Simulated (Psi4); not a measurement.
# DSD-PBEP86/6-311+G(d,p) (density fitting for correlation) run of SiF4 (silicon tetrafluoride), part 2 of 2

Psi4 1.11. The steps go on from the part before.

## Step 3: The doublet anion, same level

Contents of job.json:

```json
{
  "schema_name": "qcschema_input",
  "schema_version": 1,
  "molecule": {
    "schema_name": "qcschema_molecule",
    "schema_version": 2,
    "symbols": ["F", "Si", "F", "F", "F"],
    "geometry": [0.27060878, -1.49653081, 2.52932283, 0.0, 0.0, 0.0, -1.97873223, 2.16264037, 0.34345772, -0.901834, -1.82889584, -2.13357638, 2.60995744, 1.16278628, -0.73920417],
    "molecular_charge": -1,
    "molecular_multiplicity": 2,
    "fix_symmetry": "c1"
  },
  "driver": "energy",
  "model": {
    "method": "dsd-pbep86",
    "basis": "6-311+G**"
  },
  "keywords": {
    "reference": "uks",
    "puream": true,
    "e_convergence": 1e-09,
    "d_convergence": 1e-08,
    "scf_type": "pk",
    "dft_radial_points": 99,
    "dft_spherical_points": 590,
    "num_frozen_docc": 9,
    "maxiter": 100
  }
}
```

Launch:

```
$ psi4 --qcschema job.json -n 1 --memory 1600MB
```

stdout:

```text
Psi4 1.11 release

   => Loading Basis Set <=

    Name: 6-311+G**
    Role: ORBITAL
    Keyword: BASIS

         ---------------------------------------------------------
                                   SCF
                              UKS Reference
                        1 Threads,   1525 MiB Core
         ---------------------------------------------------------

  ==> Geometry <==

    Molecular point group: c1
    Full point group: C1

    Geometry (in Bohr), charge = -1, multiplicity = 2:

       Center              X                  Y                   Z               Mass
    ------------   -----------------  -----------------  -----------------  -----------------
         F            0.270608781827    -1.496530810000     2.529322830000    18.998403162730
         SI           0.000000001827    -0.000000000000     0.000000000000    27.976926534650
         F           -1.978732228173     2.162640370000     0.343457720000    18.998403162730
         F           -0.901833998173    -1.828895840000    -2.133576380000    18.998403162730
         F            2.609957441827     1.162786280000    -0.739204170000    18.998403162730

  Running in c1 symmetry.

  Rotational constants: A =      0.13642  B =      0.13642  C =      0.13642 [cm^-1]
  Rotational constants: A =   4089.80896  B =   4089.68736  C =   4089.67880 [MHz]
  Nuclear repulsion =  271.610939672797542

  Charge       = -1
  Multiplicity = 2
  Electrons    = 51
  Nalpha       = 26
  Nbeta        = 25

  ==> Algorithm <==

  SCF Algorithm Type is PK.
  DIIS enabled.
  MOM disabled.
  Fractional occupation disabled.
  Guess Type is SAD.
  Energy threshold   = 1.00e-09
  Density threshold  = 1.00e-08
  Integral threshold = 1.00e-12

  ==> Primary Basis <==

  Basis Set: 6-311+G**
    Blend: 6-311+G**
    Number of shells: 54
    Number of basis functions: 118
    Number of Cartesian functions: 123
    Spherical Harmonics?: true
    Max angular momentum: 2

  ==> DFT Potential <==

   => LibXC <=

    Version 7.1.2

   => Composite Functional: DSD-PBEP86 <=

    DSD-PBEP86 SCS Double Hybrid XC Functional (not dispersion corrected)

    Deriv               =              1
    GGA                 =           TRUE
    Meta                =          FALSE

    Exchange Hybrid     =           TRUE
    MP2 Hybrid          =           TRUE

   => Exchange Functionals <=

    0.2800     XC_GGA_X_PBE

   => Exact (HF) Exchange <=

    0.7200               HF

   => Correlation Functionals <=

    0.4400     XC_GGA_C_P86

   => MP2 Correlation <=

    MP2 SCS Hybrid      =           TRUE
    MP2 OS Alpha        =       0.510000
    MP2 SS Alpha        =       0.360000

   => LibXC Density Thresholds  <==

    XC_GGA_C_P86:  1.00E-15
    XC_GGA_X_PBE:  1.00E-15

   => Molecular Quadrature <=

    Radial Scheme          =       TREUTLER
    Pruning Scheme         =           NONE
    Nuclear Scheme         =       TREUTLER

    Blocking Scheme        =         OCTREE
    BS radius alpha        =              1
    Pruning alpha          =              1
    Radial Points          =             99
    Spherical Points       =            590
    Total Points           =         284009
    Total Blocks           =           2171
    Max Points             =            256
    Max Functions          =            110
    Weights Tolerance      =       1.00E-15

  ==> Integral Setup <==

  Using in-core PK algorithm.
   Calculation information:
      Number of atoms:                   5
      Number of AO shells:              54
      Number of primitives:            101
      Number of atomic orbitals:       123
      Number of basis functions:       118

      Integral cutoff                 1.00e-12
      Number of threads:                 1

  Performing in-core PK
  Using 49301462 doubles for integral storage.
  We computed 900911 shell quartets total.
  Whereas there are 1103355 unique shell quartets.

  ==> DiskJK: Disk-Based J/K Matrices <==

    J tasked:                  Yes
    K tasked:                  Yes
    wK tasked:                  No
    Memory [MiB]:             1029
    Schwarz Cutoff:          1E-12

  Cached 16.7% of DFT collocation blocks in 0.115 [GiB].

  Minimum eigenvalue in the overlap matrix is 4.6159849778E-04.
  Reciprocal condition number of the overlap matrix is 6.5744407977E-05.
    Using symmetric orthogonalization.

  ==> Pre-Iterations <==

  SCF Guess: Superposition of Atomic Densities via on-the-fly atomic UHF (no occupation information).

   -------------------------
    Irrep   Nso     Nmo
   -------------------------
     A        118     118
   -------------------------
    Total     118     118
   -------------------------

  ==> Iterations <==

                        Total Energy        Delta E     RMS |[F,P]|

   @UKS iter SAD:  -687.06342149483385   -6.87063e+02   0.00000e+00
   @UKS iter   1:  -687.68111412340352   -6.17693e-01   5.86714e-03 ADIIS/DIIS
   @UKS iter   2:  -687.74923873201556   -6.81246e-02   5.38588e-03 ADIIS/DIIS
   @UKS iter   3:  -687.85572110293538   -1.06482e-01   3.88304e-04 ADIIS/DIIS
   @UKS iter   4:  -687.85866060421608   -2.93950e-03   1.57052e-04 ADIIS/DIIS
   @UKS iter   5:  -687.85963590893243   -9.75305e-04   5.37517e-05 DIIS
   @UKS iter   6:  -687.85974862319370   -1.12714e-04   8.50393e-06 DIIS
   @UKS iter   7:  -687.85975046512249   -1.84193e-06   1.68431e-06 DIIS
   @UKS iter   8:  -687.85975050553589   -4.04134e-08   5.25918e-07 DIIS
   @UKS iter   9:  -687.85975050914863   -3.61274e-09   1.62570e-07 DIIS
   @UKS iter  10:  -687.85975050943716   -2.88537e-10   3.67627e-08 DIIS
   @UKS iter  11:  -687.85975050945274   -1.55751e-11   1.77773e-08 DIIS
   @UKS iter  12:  -687.85975050945490   -2.16005e-12   5.47645e-09 DIIS
  Energy and wave function converged.

  ==> Post-Iterations <==

   Electrons on quadrature grid:
      Nalpha   =   26.0000006514 ; deviation = 6.514e-07
      Nbeta    =   25.0000005691 ; deviation = 5.691e-07
      Ntotal   =   51.0000012204 ; deviation = 1.220e-06

   @Spin Contamination Metric:   4.581235704E-04
   @S^2 Expected:                7.500000000E-01
   @S^2 Observed:                7.504581236E-01
   @S   Expected:                5.000000000E-01
   @S   Observed:                5.000000000E-01

    Orbital Energies [Eh]
    ---------------------

    Alpha Occupied:

       1A    -67.836287     2A    -25.605715     3A    -25.605715
       4A    -25.605714     5A    -25.605699     6A     -5.816441
       7A     -4.009413     8A     -4.009413     9A     -4.009413
      10A     -1.374421    11A     -1.337395    12A     -1.337393
      13A     -1.337392    14A     -0.616792    15A     -0.540209
      16A     -0.540207    17A     -0.540206    18A     -0.484438
      19A     -0.484435    20A     -0.470493    21A     -0.470492
      22A     -0.470492    23A     -0.432544    24A     -0.432543
      25A     -0.432543    26A      0.058116

    Alpha Virtual:

      27A      0.159631    28A      0.159631    29A      0.159632
      30A      0.330891    31A      0.331044    32A      0.331044
      33A      0.331047    34A      0.412837    35A      0.412837
      36A      0.412839    37A      0.417753    38A      0.417755
      39A      0.449539    40A      0.506995    41A      0.506995
      42A      0.506996    43A      0.528988    44A      0.528988
      45A      0.528997    46A      0.581886    47A      0.594493
      48A      0.594495    49A      0.594495    50A      0.644083
      51A      0.644087    52A      0.644088    53A      0.904000
      54A      0.914297    55A      0.914300    56A      1.288265
      57A      1.288274    58A      1.288275    59A      1.499194
      60A      1.499195    61A      1.499198    62A      1.617808
      63A      1.617812    64A      1.632736    65A      1.632741
      66A      1.632742    67A      1.644179    68A      1.644188
      69A      1.644188    70A      1.723831    71A      1.762656
      72A      1.762661    73A      1.762662    74A      2.308048
      75A      2.310912    76A      2.310912    77A      2.310925
      78A      4.139603    79A      4.139603    80A      4.139604
      81A      4.172484    82A      4.172484    83A      4.172485
      84A      4.173207    85A      4.173208    86A      4.195729
      87A      4.195729    88A      4.195730    89A      4.302069
      90A      4.302069    91A      4.302071    92A      4.360173
      93A      4.381701    94A      4.381712    95A      4.717346
      96A      4.717349    97A      4.717353    98A      6.291613
      99A      6.768795   100A      6.768801   101A      6.863987
     102A      6.863997   103A      6.863998   104A      6.871063
     105A      6.871066   106A      6.871068   107A      6.915898
     108A      6.975159   109A      6.975163   110A      6.975164
     111A     12.152181   112A     12.152182   113A     12.152197
     114A     68.209484   115A     68.209485   116A     68.209488
     117A     68.210837   118A    143.241621

    Beta Occupied:

       1A    -67.835852     2A    -25.604687     3A    -25.604687
       4A    -25.604687     5A    -25.604671     6A     -5.815602
       7A     -4.009067     8A     -4.009067     9A     -4.009067
      10A     -1.371131    11A     -1.334103    12A     -1.334101
      13A     -1.334101    14A     -0.615410    15A     -0.539069
      16A     -0.539067    17A     -0.539067    18A     -0.484119
      19A     -0.484116    20A     -0.468904    21A     -0.468904
      22A     -0.468904    23A     -0.432901    24A     -0.432900
      25A     -0.432900

    Beta Virtual:

      26A      0.168229    27A      0.177094    28A      0.177094
      29A      0.177095    30A      0.344544    31A      0.344544
      32A      0.344547    33A      0.350137    34A      0.420305
      35A      0.420305    36A      0.420307    37A      0.426177
      38A      0.426180    39A      0.454236    40A      0.511219
      41A      0.511219    42A      0.511219    43A      0.534601
      44A      0.534601    45A      0.534609    46A      0.586461
      47A      0.598159    48A      0.598160    49A      0.598160
      50A      0.650112    51A      0.650116    52A      0.650118
      53A      0.908002    54A      0.916440    55A      0.916442
      56A      1.290886    57A      1.290894    58A      1.290895
      59A      1.502211    60A      1.502211    61A      1.502213
      62A      1.619644    63A      1.619648    64A      1.634224
      65A      1.634229    66A      1.634230    67A      1.645577
      68A      1.645585    69A      1.645586    70A      1.725268
      71A      1.764641    72A      1.764646    73A      1.764646
      74A      2.310847    75A      2.313012    76A      2.313013
      77A      2.313025    78A      4.140034    79A      4.140035
      80A      4.140035    81A      4.172375    82A      4.172376
      83A      4.172376    84A      4.173110    85A      4.173111
      86A      4.195662    87A      4.195662    88A      4.195663
      89A      4.302817    90A      4.302817    91A      4.302819
      92A      4.361081    93A      4.382305    94A      4.382315
      95A      4.718204    96A      4.718207    97A      4.718211
      98A      6.293012    99A      6.768906   100A      6.768912
     101A      6.864465   102A      6.864476   103A      6.864477
     104A      6.871150   105A      6.871154   106A      6.871155
     107A      6.916927   108A      6.975588   109A      6.975592
     110A      6.975593   111A     12.152523   112A     12.152524
     113A     12.152538   114A     68.210706   115A     68.210707
     116A     68.210710   117A     68.212059   118A    143.242183

    Final Occupation by Irrep:
              A
    DOCC [    25 ]
    SOCC [     1 ]
    NA   [    26 ]
    NB   [    25 ]

  @UKS Final Energy:  -687.85975050945490

   => Energetics <=

    Nuclear Repulsion Energy =            271.6109396727975422
    One-Electron Energy =               -1507.4455256096207449
    Two-Electron Energy =                 565.9077204172554048
    DFT Exchange-Correlation Energy =     -17.9328849898870359
    Empirical Dispersion Energy =           0.0000000000000000
    VV10 Nonlocal Energy =                  0.0000000000000000
    Total Energy =                       -687.8597505094548978

  UHF NO Occupations:
  HONO-2 :   24  A 1.9999405
  HONO-1 :   25  A 1.9999405
  HONO-0 :   26  A 1.0000000
  LUNO+0 :   27  A 0.0000595
  LUNO+1 :   28  A 0.0000595
  LUNO+2 :   29  A 0.0000595
  LUNO+3 :   30  A 0.0000093

Computation Completed

Properties will be evaluated at   0.000000,   0.000000,   0.000000 [a0]

Properties computed using the SCF density matrix

 Multipole Moments:

 ------------------------------------------------------------------------------------
     Multipole            Electronic (a.u.)      Nuclear  (a.u.)        Total (a.u.)
 ------------------------------------------------------------------------------------

 L = 1.  Multiply by 2.5417464519 to convert [e a0] to [Debye]
 Dipole X            :         -0.0000076            0.0000000           -0.0000076
 Dipole Y            :         -0.0000395           -0.0000000           -0.0000395
 Dipole Z            :         -0.0000012           -0.0000000           -0.0000012
 Magnitude           :                                                    0.0000403

 ------------------------------------------------------------------------------------

	total time  =         15 seconds =       0.25 minutes

   => Loading Basis Set <=

    Name: (6-311+G** AUX)
    Role: RIFIT
    Keyword: DF_BASIS_MP2

	 --------------------------------------------------------
	                          DF-MP2
	      2nd-Order Density-Fitted Moller-Plesset Theory
	              UMP2 Wavefunction,   1 Threads

	 --------------------------------------------------------

	 --------------------------------------------------------
	                 NBF =   118, NAUX =   571
	 --------------------------------------------------------
	   CLASS    FOCC     OCC    AOCC    AVIR     VIR    FVIR
	   ALPHA       9      26      17      92      92       0
	    BETA       9      25      16      93      93       0
	 --------------------------------------------------------

	-----------------------------------------------------------
	 ==================> DF-MP2 Energies <====================
	-----------------------------------------------------------
	 Reference Energy          =    -687.8597505094548978 [Eh]
	 Singles Energy            =      -0.0000000000000000 [Eh]
	 Same-Spin Energy          =      -0.2885494036826559 [Eh]
	 Opposite-Spin Energy      =      -0.7371081467119007 [Eh]
	 Correlation Energy        =      -1.0256575503945566 [Eh]
	 Total Energy              =    -688.8854080598495102 [Eh]
	-----------------------------------------------------------
	 ================> DF-SCS-MP2 Energies <==================
	-----------------------------------------------------------
	 SCS Same-Spin Scale       =       0.3600000000000000 [-]
	 SCS Opposite-Spin Scale   =       0.5100000000000000 [-]
	 SCS Same-Spin Energy      =      -0.1038777853257561 [Eh]
	 SCS Opposite-Spin Energy  =      -0.3759251548230694 [Eh]
	 SCS Correlation Energy    =      -0.9807129106151662 [Eh]
	 SCS Total Energy          =    -688.8404634200700229 [Eh]
	-----------------------------------------------------------

    DSD-PBEP86 Energy Summary
    -------------------------
    DFT Reference Energy                  =  -687.8597505094548978
    Scaled MP2 Correlation                =    -0.4798029401488255
    @Final double-hybrid DFT total energy =  -688.3395534496037271

	total time  =          1 seconds =       0.02 minutes

    Psi4 run time: 0:00:16.13
```

The result, in JSON:

```text
{
 "driver": "energy",
 "model": {
  "method": "dsd-pbep86",
  "basis": "6-311+G**"
 },
 "success": true,
 "return_result": -688.3395534496037,
 "properties": {
  "calcinfo_nbasis": 118,
  "calcinfo_nmo": 118,
  "calcinfo_nalpha": 26,
  "calcinfo_nbeta": 25,
  "calcinfo_natom": 5,
  "nuclear_repulsion_energy": 271.61093967279754,
  "return_energy": -688.3395534496037,
  "scf_one_electron_energy": -1507.4455256096207,
  "scf_two_electron_energy": 565.9077204172554,
  "scf_xc_energy": -17.932884989887036,
  "scf_dipole_moment": [-7.578761660964606e-06, -3.95146612009456e-05, -1.1572766391854117e-06],
  "scf_total_energy": -687.8597505094549,
  "scf_iterations": 12
 }
}
```

Wall time 17 s (1 thread of Intel Xeon 6975P-C (Granite Rapids), shared host); peak memory 0.71 GiB.

## Step 4: Results

This closing draws on all 2 parts.

Level: DSD-PBEP86/6-311+G** (density fitting for correlation), 9 core orbitals frozen.

| quantity | value |
| --- | --- |
| singlet SiF4: total energy | -688.37529 Eh |
| singlet SiF4: HOMO energy (SCF part's orbitals) | -16.62 eV |
| singlet SiF4: LUMO energy (SCF part's orbitals) | 0.85 eV |
| singlet SiF4: HOMO–LUMO gap (SCF part's orbitals) | 17.46 eV |
| doublet anion: total energy | -688.33955 Eh |
| doublet anion: HOMO energy (SCF part's orbitals) (highest over α and β) | 1.58 eV |
| doublet anion: LUMO energy (SCF part's orbitals) (lowest over α and β) | 4.34 eV |
| doublet anion: ⟨S²⟩ | 0.750 |
| vertical electron affinity (to the doublet anion) | -0.972 eV |

**Reading.** The anion lies 0.97 eV (93.8 kJ/mol) above the neutral: the electron isn't bound at this level, and such a value depends on the basis. The HOMO (doublet anion) lies at positive energy, 1.58 eV; only total energies tell whether the electron is bound.
